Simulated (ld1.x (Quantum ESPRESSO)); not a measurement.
# An RRKJ potential for phosphorus, from input to tests

Task: generate the file, and judge it by its errors in other configurations, its logarithmic derivatives, its ghosts and its cutoff.

Program: ld1.x (Quantum ESPRESSO) 7.5. Reference atom: PBE, scalar-relativistic, spherical and spin-unpolarised. All values are calculated.

## 1. The design

The settings as typed:

- element: phosphorus (P, Z = 15)
- type: norm-conserving RRKJ (Kleinman–Bylander form)
- frozen core: [Ne]
- valence charge: 5
- reference configuration: 3s2 3p2.75 (charge +0.25)
- partial waves: 3p (bound): rc 1.70 bohr; 3s (bound): rc 1.10 bohr
- local potential: the s channel
- core correction: a·sin(br)/r model core inside 1.05 bohr

The nodes and maxima of the atom's own shells, from an earlier all-electron run, set the scale for the radii.

All-electron outer shells of the reference configuration (PBE, scalar-relativistic, ld1.x):

| shell | level (eV) | outermost node (bohr) | outermost maximum (bohr) |
| --- | --- | --- | --- |
| 2s | -176.41 | 0.14 | 0.42 |
| 2p | -126.92 | – | 0.36 |
| 3s | -16.14 | 0.65 | 1.58 |
| 3p | -7.53 | 0.64 | 1.81 |

## 2. Generation

P.in

```
 &input
   title='P', zed=15., rel=1, dft='PBE', iswitch=3,
   config='[Ne] 3s2 3p2.75',
   nld=2, rlderiv=1.85, eminld=-3.0, emaxld=5.0, deld=0.02
 /
 &inputp
   pseudotype=2, tm=.false., rho0=0.005, lloc=0,
   nlcc=.true., rcore=1.05,
   file_pseudopw='P.UPF', file_wfcaegen='ae.wfc', file_wfcncgen='nc.wfc', file_beta='beta', file_chi='chi'
 /
2
3P  2  1   2.75   0.00  1.70  1.70  0.0
3S  1  0   2.00   0.00  1.10  1.10  0.0
 &test
   configts(1)='3s2 3p2.75'
 /
```

Launch:

```console
$ ld1.x < P.in > P.out
```

Output in P.out (without the banner and most projector matrices):

```text
     Program LD1 v.7.5
     --------------------------- All-electron run ----------------------------

     P
     scalar relativistic calculation

     atomic number is 15.00
     dft =PBE   lsd =0 sic =0 latt =0  beta=0.20 tr2=1.0E-14
     Exchange-correlation= PBE
                           (   1   4   3   4   0   0   0)
     mesh =1147 r(mesh) = 101.18493 a.u. xmin = -7.00 dx = 0.01250
     1 Ry =  13.60569312 eV, c = 137.03599908

     n l     nl                  e(Ry)          e(Ha)          e(eV)
     1 0     1S 1( 2.00)      -153.3641       -76.6820     -2086.6247
     2 0     2S 1( 2.00)       -12.9660        -6.4830      -176.4111
     2 1     2P 1( 6.00)        -9.3282        -4.6641      -126.9168
     3 0     3S 1( 2.00)        -1.1866        -0.5933       -16.1442
     3 1     3P 1( 2.75)        -0.5536        -0.2768        -7.5322

     final scf error:  9.3E-15 reached in  24 iterations

     Etot =    -683.686023 Ry,    -341.843012 Ha,   -9302.022222 eV

     Ekin =     685.835693 Ry,     342.917847 Ha,    9331.269972 eV
     Encl =   -1628.182513 Ry,    -814.091257 Ha,  -22152.551626 eV
     Eh   =     304.521387 Ry,     152.260693 Ha,    4143.224537 eV
     Exc  =     -45.860589 Ry,     -22.930295 Ha,    -623.965105 eV

     normalization and overlap integrals

     s(1S/1S) =  1.000000  <r> =   0.1036  <r2> =    0.0144  r(max) =   0.0675
     s(2S/2S) =  1.000000  <r> =   0.5197  <r2> =    0.3220  r(max) =   0.4187
     s(2P/2P) =  1.000000  <r> =   0.4852  <r2> =    0.2956  r(max) =   0.3559
     s(3S/3S) =  1.000000  <r> =   1.8777  <r2> =    4.0954  r(max) =   1.5753
     s(3P/3P) =  1.000000  <r> =   2.3035  <r2> =    6.3420  r(max) =   1.8075

     ------------------------ End of All-electron run ------------------------

     --------------------- Generating NC pseudopotential ---------------------

      Generating local pot.: lloc=0, matching radius rcloc =   1.1000

      Computing core charge for nlcc:

       r > 1.06 : true rho core
       r < 1.06 : rho core = a sin(br)/r    a=   2.86  b=   2.59

      Integrated core pseudo-charge :   1.46

      Wfc   3P  rcut= 1.719  Estimated cut-off energy=       58.50 Ry
      This function has    0 nodes for 0 < r <    1.719

     ------------------- End of pseudopotential generation -------------------

     [... the all-electron block is printed once more ...]


     Computing logarithmic derivative in   1.84176
     Computing logarithmic derivative in   1.84176
     Computing the partial wave expansion
       no projector for channel:   0
     R is outside the sphere for l=    1 j= 0.00

     ---------------------- Testing the pseudopotential ----------------------

     P
     scalar relativistic calculation

     atomic number is 15.00   valence charge is  5.00
     dft =PBE   lsd =0 sic =0 latt =0  beta=0.20 tr2=1.0E-14
     mesh =1147 r(mesh) = 101.18493 xmin = -7.00 dx = 0.01250

     n l     nl             e AE (Ry)        e PS (Ry)    De AE-PS (Ry)
     1 0     3S   1( 2.00)       -1.18658       -1.18657       -0.00001
     2 1     3P   1( 2.75)       -0.55361       -0.55361        0.00000

     eps = 1.0E-15  iter = 12

     Etot =    -683.686023 Ry,    -341.843012 Ha,   -9302.022222 eV
     Etotps =   -14.337571 Ry,      -7.168786 Ha,    -195.072592 eV

     Ekin =       4.665373 Ry,       2.332687 Ha,      63.475639 eV
     Encl =     -23.458096 Ry,     -11.729048 Ha,    -319.163659 eV
     Ehrt =       9.616727 Ry,       4.808363 Ha,     130.842235 eV
     Ecxc =      -4.678779 Ry,      -2.339390 Ha,     -63.658037 eV
     (Ecc =      -1.579688 Ry,      -0.789844 Ha,     -21.492751 eV)
     Epseu=      -0.482796 Ry,      -0.241398 Ha,      -6.568770 eV

     ---------------------- End of pseudopotential test ----------------------
```

Run time: 2.1 s. Hardware: 1 thread of Intel Xeon Platinum 8488C, shared host. This counts the later configuration tests of the new file too.

Partial waves on a coarse radial grid (AE all-electron, PS pseudo):

```csv
r (bohr),3p AE,3p PS
0.085,-0.1079,0.0026
0.170,-0.2388,0.0107
0.255,-0.3003,0.0249
0.340,-0.2933,0.0459
0.425,-0.2377,0.0746
0.510,-0.1531,0.1113
0.595,-0.0543,0.1558
0.680,0.0486,0.2072
0.765,0.1490,0.2639
0.850,0.2429,0.3238
0.935,0.3282,0.3842
1.020,0.4038,0.4426
1.105,0.4697,0.4966
1.190,0.5262,0.5446
1.275,0.5734,0.5856
1.360,0.6117,0.6191
1.445,0.6418,0.6456
1.530,0.6641,0.6656
1.615,0.6797,0.6800
1.700,0.6891,0.6891
1.785,0.6932,0.6932
1.870,0.6925,0.6925
1.955,0.6879,0.6879
2.040,0.6799,0.6799
2.125,0.6691,0.6691
2.210,0.6559,0.6559
```

## 3. Transferability test

P.test.in

```
 &input
   title='P', zed=15., rel=1, dft='PBE', iswitch=2,
   config='[Ne] 3s2 3p2.75'
 /
 &test
   file_pseudo='P.UPF', nconf=8,
   configts(1)='3s2 3p2.75',
   configts(2)='3s2 3p3',
   configts(3)='3s2 3p2',
   configts(4)='3s2 3p1',
   configts(5)='3s1 3p4',
   configts(6)='3s1 3p0',
   configts(7)='3s2 3p0',
   configts(8)='3s2 3p3.3'
 /
```

Launch:

```console
$ ld1.x < P.test.in > P.test.out
```

P.test.out, the pseudopotential blocks:

```text
     ---------------------- Testing the pseudopotential ----------------------

     P
     scalar relativistic calculation

     atomic number is 15.00   valence charge is  5.00
     dft =PBE   lsd =0 sic =0 latt =0  beta=0.20 tr2=1.0E-14
     mesh =1147 r(mesh) = 101.18493 xmin = -7.00 dx = 0.01250

     n l     nl             e AE (Ry)        e PS (Ry)    De AE-PS (Ry)
     1 0     3S   1( 2.00)       -1.18658       -1.18657       -0.00001
     2 1     3P   1( 2.75)       -0.55361       -0.55361        0.00000

     eps = 8.8E-15  iter = 16

     Etot =    -683.686023 Ry,    -341.843012 Ha,   -9302.022222 eV
     Etotps =   -14.337571 Ry,      -7.168785 Ha,    -195.072589 eV

     Ekin =       4.665374 Ry,       2.332687 Ha,      63.475642 eV
     Encl =     -23.458096 Ry,     -11.729048 Ha,    -319.163658 eV
     Ehrt =       9.616727 Ry,       4.808363 Ha,     130.842235 eV
     Ecxc =      -4.678779 Ry,      -2.339390 Ha,     -63.658037 eV
     (Ecc =      -1.579688 Ry,      -0.789844 Ha,     -21.492751 eV)
     Epseu=      -0.482796 Ry,      -0.241398 Ha,      -6.568770 eV

     ---------------------- End of pseudopotential test ----------------------

     ---------------------- Testing the pseudopotential ----------------------

     P
     [...]
     n l     nl             e AE (Ry)        e PS (Ry)    De AE-PS (Ry)
     1 0     3S   1( 2.00)       -1.02672       -1.02692        0.00019
     2 1     3P   1( 3.00)       -0.40475       -0.40485        0.00011

     eps = 8.8E-15  iter = 13

     Etot =    -683.805637 Ry,    -341.902819 Ha,   -9303.649656 eV
     Etotps =   -14.457207 Ry,      -7.228604 Ha,    -196.700323 eV
     dEtot_ae =      -0.119614 Ry
     dEtot_ps =      -0.119636 Ry,   Delta E=       0.000022 Ry

     [...]
     ---------------------- End of pseudopotential test ----------------------

     ---------------------- Testing the pseudopotential ----------------------

     P
     [...]
     n l     nl             e AE (Ry)        e PS (Ry)    De AE-PS (Ry)
     1 0     3S   1( 2.00)       -1.71157       -1.71036       -0.00121
     2 1     3P   1( 2.00)       -1.04479       -1.04391       -0.00088

     eps = 7.6E-15  iter = 13

     Etot =    -683.090526 Ry,    -341.545263 Ha,   -9293.920071 eV
     Etotps =   -13.742309 Ry,      -6.871154 Ha,    -186.973632 eV
     dEtot_ae =       0.595497 Ry
     dEtot_ps =       0.595262 Ry,   Delta E=       0.000235 Ry

     [...]
     ---------------------- End of pseudopotential test ----------------------

     ---------------------- Testing the pseudopotential ----------------------

     P
     [...]
     n l     nl             e AE (Ry)        e PS (Ry)    De AE-PS (Ry)
     1 0     3S   1( 2.00)       -2.49572       -2.49103       -0.00470
     2 1     3P   1( 1.00)       -1.78418       -1.78010       -0.00408

     eps = 9.1E-15  iter = 12

     Etot =    -681.683248 Ry,    -340.841624 Ha,   -9274.773073 eV
     Etotps =   -12.337198 Ry,      -6.168599 Ha,    -167.856127 eV
     dEtot_ae =       2.002776 Ry
     dEtot_ps =       2.000373 Ry,   Delta E=       0.002402 Ry

     [...]
     ---------------------- End of pseudopotential test ----------------------

     ---------------------- Testing the pseudopotential ----------------------

     P
     [...]
     n l     nl             e AE (Ry)        e PS (Ry)    De AE-PS (Ry)
     1 0     3S   1( 1.00)       -1.07856       -1.07911        0.00055
     2 1     3P   1( 4.00)       -0.44625       -0.44606       -0.00020

     eps = 2.2E-16  iter =  9

     Etot =    -683.178392 Ry,    -341.589196 Ha,   -9295.115553 eV
     Etotps =   -13.829553 Ry,      -6.914776 Ha,    -188.160653 eV
     dEtot_ae =       0.507631 Ry
     dEtot_ps =       0.508018 Ry,   Delta E=      -0.000387 Ry

     [...]
     ---------------------- End of pseudopotential test ----------------------

     ---------------------- Testing the pseudopotential ----------------------

     P
     [...]
     n l     nl             e AE (Ry)        e PS (Ry)    De AE-PS (Ry)
     1 0     3S   1( 1.00)       -4.29705       -4.28164       -0.01541  !
     2 1     3P   1( 0.00)       -3.50109       -3.48080       -0.02028  !

     eps = 9.2E-16  iter =  7

     Etot =    -675.675139 Ry,    -337.837569 Ha,   -9193.028592 eV
     Etotps =    -6.349783 Ry,      -3.174891 Ha,     -86.393196 eV
     dEtot_ae =       8.010884 Ry
     dEtot_ps =       7.987788 Ry,   Delta E=       0.023096 Ry

     [...]
     ---------------------- End of pseudopotential test ----------------------

     ---------------------- Testing the pseudopotential ----------------------

     P
     [...]
     n l     nl             e AE (Ry)        e PS (Ry)    De AE-PS (Ry)
     1 0     3S   1( 2.00)       -3.35247       -3.34120       -0.01127  !
     2 1     3P   1( 0.00)       -2.59815       -2.58709       -0.01106  !

     eps = 8.1E-15  iter =  8

     Etot =    -679.497469 Ry,    -339.748735 Ha,   -9245.034047 eV
     Etotps =   -10.158478 Ry,      -5.079239 Ha,    -138.213136 eV
     dEtot_ae =       4.188554 Ry
     dEtot_ps =       4.179093 Ry,   Delta E=       0.009461 Ry

     [...]
     ---------------------- End of pseudopotential test ----------------------

     ---------------------- Testing the pseudopotential ----------------------

     P
     [...]
     n l     nl             e AE (Ry)        e PS (Ry)    De AE-PS (Ry)
     1 0     3S   1( 2.00)       -0.84720       -0.84754        0.00034
     2 1     3P   1( 3.30)       -0.23793       -0.23809        0.00015

     eps = 1.6E-16  iter = 11

     Etot =    -683.901687 Ry,    -341.950844 Ha,   -9304.956483 eV
     Etotps =   -14.553304 Ry,      -7.276652 Ha,    -198.007786 eV
     dEtot_ae =      -0.215664 Ry
     dEtot_ps =      -0.215733 Ry,   Delta E=       0.000069 Ry

     [...]
     ---------------------- End of pseudopotential test ----------------------
```

Energies count from the reference configuration 3s2 3p2.75; the error is all-electron less pseudo.

```csv
valence configuration,charge,ΔE all-electron (eV),error AE − PS (meV)
3s2 3p3,0,-1.627,+0.3
3s2 3p2,+1,8.102,+3.2
3s2 3p1,+2,27.249,+33
3s1 3p4,0,6.907,-5.3
3s1 3p0,+4,108.994,+314
3s2 3p0,+3,56.988,+129
3s2 3p3.3,-0.3,-2.934,+0.9
```

## 4. Scattering by logarithmic derivatives

Taken from the files of the generation run. The phase is arctan(r·u′/u) with u = r·R, unwrapped, with energies in Ry. A pole is an energy at which the radial function vanishes at the test radius. The pseudo phase is shifted by a multiple of π to meet the all-electron one at the reference energy. Levels narrower than the energy grid can be missing from the poles. The last column is the largest difference on the grid between −1 and +1 Ry.

| channel | radius (bohr) | reference (Ry) | poles AE | poles PS | window around the reference with phases within 0.05 rad (Ry) | largest difference near zero (rad) |
| --- | --- | --- | --- | --- | --- | --- |
| s | 1.84 | -1.19 | 1.98 | 1.56 | below 2.0 | 0.020 |
| p | 1.84 | -0.55 | 3.04 | 2.75 | below 4.2 | 0.010 |

Phases (rad) along the scan:

```csv
E (Ry),s AE,s PS,p AE,p PS
-3.00,1.001,0.995,1.154,1.150
-2.52,0.843,0.836,1.091,1.086
-2.04,0.548,0.542,0.995,0.991
-1.56,0.002,-0.001,0.839,0.836
-1.08,-0.644,-0.644,0.556,0.554
-0.60,-1.045,-1.049,0.038,0.038
-0.12,-1.255,-1.264,-0.593,-0.595
0.36,-1.377,-1.391,-1.007,-1.014
0.84,-1.456,-1.476,-1.229,-1.239
1.32,-1.513,-1.542,-1.358,-1.371
1.80,-1.557,-1.600,-1.442,-1.458
2.28,-1.593,-1.659,-1.501,-1.521
2.76,-1.625,-1.734,-1.547,-1.572
3.24,-1.654,-1.865,-1.585,-1.616
3.72,-1.682,-2.282,-1.619,-1.658
4.20,-1.711,-3.917,-1.650,-1.701
4.68,-1.743,-4.446,-1.681,-1.749
```

## 5. Plane-wave convergence, by spherical Bessel functions

This step uses the generator's waves and projectors in a separate script. Basis: spherical Bessel functions vanishing at 20 bohr, q² up to the cutoff; potential fixed at the reference.

All-electron valence levels (Ry): 3p -0.5536, 3s -1.1866. The lowest levels of each channel (Ry) by cutoff; the last column sums, over occupied levels, occupation times the distance from the level at 400 Ry. A positive value at high cutoff is not a bound level.

```csv
cutoff (Ry),p #1,s #1,d #1,f #1,Σ f·Δε (mRy)
8,-0.5426,-1.0183,0.0147,0.0767,366.8
15,-0.5454,-1.0782,0.0147,0.0767,239.4
30,-0.5523,-1.0972,0.0145,0.0767,182.3
45,-0.5536,-1.1541,0.0145,0.0767,65.0
70,-0.5536,-1.1835,0.0145,0.0767,6.1
100,-0.5536,-1.1845,0.0145,0.0767,4.0
160,-0.5536,-1.1859,0.0145,0.0767,1.4
180,-0.5536,-1.1861,0.0145,0.0767,0.9
230,-0.5536,-1.1863,0.0145,0.0767,0.5
400,-0.5536,-1.1865,0.0145,0.0767,0.0
```

The sum stays within 10 mRy from 70 Ry and within 1 mRy from 180 Ry. The sum leaves out empty levels, which can need more. Ghost test: no level below the all-electron spectrum of its channel (p, s, d, f tested).

## 6. Summary of results

| quantity | value |
| --- | --- |
| cutoffs for 10 and 1 mRy, occupied levels | 70 Ry and 180 Ry |
| bound ghosts | none found |
| largest test error (AE − PS) | +314 meV, for 3s1 3p0 |
| largest phase difference near zero energy, channels read | 0.020 rad |

What this shows: The worst unpolarised test, 3s1 3p0, is off by 314 meV on 109.0 eV; by total energies transferability rates as fair for so large an energy. That test lies far up in energy; among those under 40 eV, nearer to bonding, the largest error is 33 meV. The potential is of middling hardness: the looser tolerance needs 70 Ry. The tighter tolerance needs 180 Ry, and converged work needs a cutoff nearer that. The slowest occupied level is 3s: taken alone it needs 120 Ry to come within 1 mRy, against 35 Ry for 3p. No bound ghost shows below the valence levels. Near zero energy the phases of the channels with partial waves agree within 0.020 rad. In the s channel the atom's pole at 1.98 Ry sits lower, at 1.56 Ry, in the pseudo curve. All of this concerns the isolated atom, not yet a solid.
